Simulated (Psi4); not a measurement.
**B3LYP/def2-SVPD (core potential) run of SnH3OF (SMILES [OH][SnH2][F])**

What is the energy change on altering one bond length of SnH3OF at B3LYP/def2-SVPD (core potential)? 

Program for the calculation: Psi4 1.11.

6 further runs of the same task are left out: 6 that didn't finish. Runs told in other sessions of the task aren't counted.

**1. The molecule**

The species is SnH3OF (6 atoms), meant as a singlet with charge 0. As SMILES, `[OH][SnH2][F]`. Geometry: relaxed at PBE0-D4/def2-TZVP. This is one conformer, not always the lowest.

Bond lengths: O1–Sn2 1.948 Å, Sn2–F3 1.922 Å, O1–H4 0.960 Å, Sn2–H5 1.701 Å, Sn2–H6 1.692 Å. Angles: O1–Sn2–F3 105.3°, O1–Sn2–H5 111.8°, O1–Sn2–H6 106.0°, F3–Sn2–H5 104.3°, F3–Sn2–H6 107.5°, Sn2–O1–H4 114.0°, H5–Sn2–H6 120.8°.

**2. Energy and forces at B3LYP/def2-SVPD (core potential)**

The input, calc.py:

```python
import psi4

psi4.set_memory(2200000000)
psi4.set_num_threads(1)
psi4.core.set_output_file('run.log', False)

molecule = psi4.geometry("""
0 1
O     -1.414400    -0.333000    -0.425000
Sn     0.302300     0.255900     0.283700
F      1.409100    -1.315100     0.302100
H     -1.368600    -0.685700    -1.316700
H      1.096100     1.317100    -0.782100
H      0.017500     0.696700     1.891900
symmetry c1
no_reorient
no_com
""")

options = {'basis': 'def2-SVPD', 'reference': 'rks', 'puream': True, 'e_convergence': 1e-09, 'd_convergence': 1e-08, 'scf_type': 'pk', 'dft_radial_points': 99, 'dft_spherical_points': 590}
psi4.set_options(options)

e_tot, wfn = psi4.gradient('B3LYP', molecule=molecule, return_wfn=True)
psi4.oeprop(wfn, 'QUADRUPOLE', 'MAYER_INDICES', 'LOWDIN_CHARGES', title='B3LYP')
print('gradient / Eh bohr^-1')
print(e_tot.np.round(6))
print(f'energy = {wfn.energy():.10f} Eh')
```

Launch:

```
$ python calc.py
```

run.log:

```text
[...]
    !!!  WARNING: ECP capability is in beta. Please check occupations closely.  !!!
[...]
  Running in c1 symmetry.
[...]
  Nuclear repulsion =  145.590402924990826
[...]
  Multiplicity = 1
[...]
  Nalpha       = 21
  Nbeta        = 21
[...]
    Number of basis functions: 102
[...]
   @RKS iter   1:  -390.78229322060832   -1.18791e+00   9.18569e-03 DIIS/ADIIS
[...]
   @RKS iter  12:  -391.14266271068897   -8.52651e-13   1.69462e-09 DIIS
[...]
    Orbital Energies [Eh]
    ---------------------
    Doubly Occupied:
       1A    -24.653098     2A    -19.149870     3A     -5.145094
       4A     -3.488343     5A     -3.486524     6A     -3.484283
       7A     -1.137861     8A     -1.084665     9A     -1.070075
      10A     -1.067938    11A     -1.066932    12A     -1.043403
      13A     -0.959655    14A     -0.557101    15A     -0.471613
      16A     -0.410560    17A     -0.406071    18A     -0.391090
      19A     -0.359280    20A     -0.344787    21A     -0.324213
[...]
  @RKS Final Energy:  -391.14266271068897
   => Energetics <=
    Nuclear Repulsion Energy =            145.5904029249908262
    One-Electron Energy =                -911.1934551103643116
    Two-Electron Energy =                 405.4972035687534913
    DFT Exchange-Correlation Energy =     -31.0368140940689727
    Empirical Dispersion Energy =           0.0000000000000000
    VV10 Nonlocal Energy =                  0.0000000000000000
    Total Energy =                       -391.1426627106889669
[...]
  -Total Gradient:
     Atom            X                  Y                   Z
    ------   -----------------  -----------------  -----------------
       1        0.016158876785     0.004198887050     0.003602894183
       2       -0.004586704780    -0.021683331248    -0.007113362477
       3       -0.012783370946     0.017768945270    -0.000377498489
       4        0.002002201394     0.002337526304     0.004922993030
       5       -0.001399778441    -0.001889142290     0.001795323441
       6        0.000523422667    -0.000778283861    -0.002903783753
[...]
 Multipole Moments:
 ------------------------------------------------------------------------------------
     Multipole            Electronic (a.u.)      Nuclear  (a.u.)        Total (a.u.)
 ------------------------------------------------------------------------------------
 L = 1.  Multiply by 2.5417464519 to convert [e a0] to [Debye]
 Dipole X            :        -14.6680212           14.6686211            0.0005999
 Dipole Y            :         15.2108715          -14.2523144            0.9585571
 Dipole Z            :        -10.3466054           10.1164598           -0.2301456
 Magnitude           :                                                    0.9857987
 L = 2.  Multiply by 1.3450342976 to convert [e a0^2] to [Debye ang]
 Quadrupole XX       :       -170.4495176          139.1271429          -31.3223747
 Quadrupole XY       :         34.0615599          -31.4746582            2.5869016
[...]
```

Standard output:

```text
gradient / Eh bohr^-1
[[ 0.016159  0.004199  0.003603]
 [-0.004587 -0.021683 -0.007113]
 [-0.012783  0.017769 -0.000377]
 [ 0.002002  0.002338  0.004923]
 [-0.0014   -0.001889  0.001795]
 [ 0.000523 -0.000778 -0.002904]]
energy = -391.1426627107 Eh
```

Wall time 19 s (1 thread of Intel Xeon 6975P-C (Granite Rapids), shared host); peak memory 0.86 GiB.

**3. The distorted shape: a single-point energy at B3LYP/def2-SVPD (core potential)**

The input, calc.inp:

```
memory 2200 MB

molecule molecule1 {
  O     -1.186559    -0.685642    -1.711567
  Sn     0.530141    -0.096742    -1.002867
  F      1.636941    -1.667742    -0.984467
  H     -1.140759    -1.038342    -2.603267
  H      1.323941     0.964458    -2.068667
  H      0.017500     0.696700     1.891900
  symmetry c1
  no_reorient
  no_com
}

set basis def2-SVPD
set reference rks
set puream true
set e_convergence 1e-09
set d_convergence 1e-08
set scf_type pk
set dft_radial_points 99
set dft_spherical_points 590

result, w = energy('b3lyp', return_wfn=True)
oeprop(w, 'MULLIKEN_CHARGES', 'QUADRUPOLE', 'WIBERG_LOWDIN_INDICES', title='B3LYP')
```

Launch:

```
$ psi4 calc.inp calc.out -n 1
```

calc.out (excerpt; [...] marks lines left out):

```text
[...]
    !!!  WARNING: ECP capability is in beta. Please check occupations closely.  !!!
[...]
  Running in c1 symmetry.
[...]
  Nuclear repulsion =  141.578661615840048
[...]
  Multiplicity = 1
[...]
  Nalpha       = 21
  Nbeta        = 21
[...]
    Number of basis functions: 102
[...]
   @RKS iter   1:  -390.31319361624446   -8.08669e-01   1.02809e-02 DIIS/ADIIS
[...]
   @RKS iter  15:  -391.02866690538787   -6.59384e-12   1.18945e-09 DIIS
[...]
  @RKS Final Energy:  -391.02866690538787
   => Energetics <=
    Nuclear Repulsion Energy =            141.5786616158400477
    One-Electron Energy =                -902.5684760992987776
    Two-Electron Energy =                 400.8893515741104352
    DFT Exchange-Correlation Energy =     -30.9282039960395281
    Empirical Dispersion Energy =           0.0000000000000000
    VV10 Nonlocal Energy =                  0.0000000000000000
    Total Energy =                       -391.0286669053878654
[...]
 Multipole Moments:
 ------------------------------------------------------------------------------------
     Multipole            Electronic (a.u.)      Nuclear  (a.u.)        Total (a.u.)
 ------------------------------------------------------------------------------------
 L = 1.  Multiply by 2.5417464519 to convert [e a0] to [Debye]
 Dipole X            :        -32.2293609           32.3214618            0.0921009
 Dipole Y            :         42.3428335          -41.5745833            0.7682503
 Dipole Z            :         88.7608580          -89.5651703           -0.8043123
 Magnitude           :                                                    1.1160687
 L = 2.  Multiply by 1.3450342976 to convert [e a0^2] to [Debye ang]
 Quadrupole XX       :       -190.7481822          159.3305791          -31.4176032
 Quadrupole XY       :         62.5876886          -59.6948336            2.8928550
[...]
  Mulliken Charges: (a.u.)
   Center  Symbol    Alpha    Beta     Spin     Total
       1     O     4.35940  4.35940  0.00000 -0.71880
       2    SN    10.40263 10.40263  0.00000  1.19474
       3     F     4.81362  4.81362  0.00000 -0.62724
       4     H     0.42267  0.42267  0.00000  0.15466
       5     H     0.47748  0.47748  0.00000  0.04504
       6     H     0.52420  0.52420  0.00000 -0.04841
   Total alpha = 21.00000, Total beta = 21.00000, Total charge =  0.00000
  Wiberg Bond Indices using Orthogonal Lowdin Orbitals:
[...]
```

It took 17 s on 1 thread of Intel Xeon 6975P-C (Granite Rapids), shared host; peak memory 0.84 GiB.

**4. Summary of results**

At B3LYP/def2-SVPD (core potential):

| quantity | value |
| --- | --- |
| first shape: total energy | -391.14266 Eh |
| first shape: dipole moment | 2.51 D |
| first shape: HOMO energy | -8.82 eV |
| first shape: LUMO energy | -1.07 eV |
| first shape: HOMO–LUMO gap | 7.75 eV |
| first shape: largest force on an atom | 1.197 eV/Å |
| distorted shape: total energy | -391.02867 Eh |
| distorted shape: dipole moment | 2.84 D |
| distorted shape: HOMO energy | -7.49 eV |
| distorted shape: LUMO energy | -4.49 eV |
| distorted shape: HOMO–LUMO gap | 3.00 eV |
| energy change with the Sn2–H6 bond stretched from 1.692 to 3.045 Å | 3.102 eV |

One bond (distorted shape) is far stretched, which a spin-restricted single reference describes badly; a broken-symmetry solution may lie lower. With the Sn2–H6 bond stretched from 1.692 to 3.045 Å the energy rises by 3.10 eV (72 kcal/mol). The first shape isn't relaxed at this level, so the change isn't measured from a minimum. A restricted reference can't describe the breaking bond well at this length. The largest force (first shape) is 1.20 eV/Å: the shape isn't a stationary point for this species at this level. Mulliken charges (distorted shape) run from -0.72 on O1 to +1.19 on Sn2; in a basis this large or diffuse they mean little.
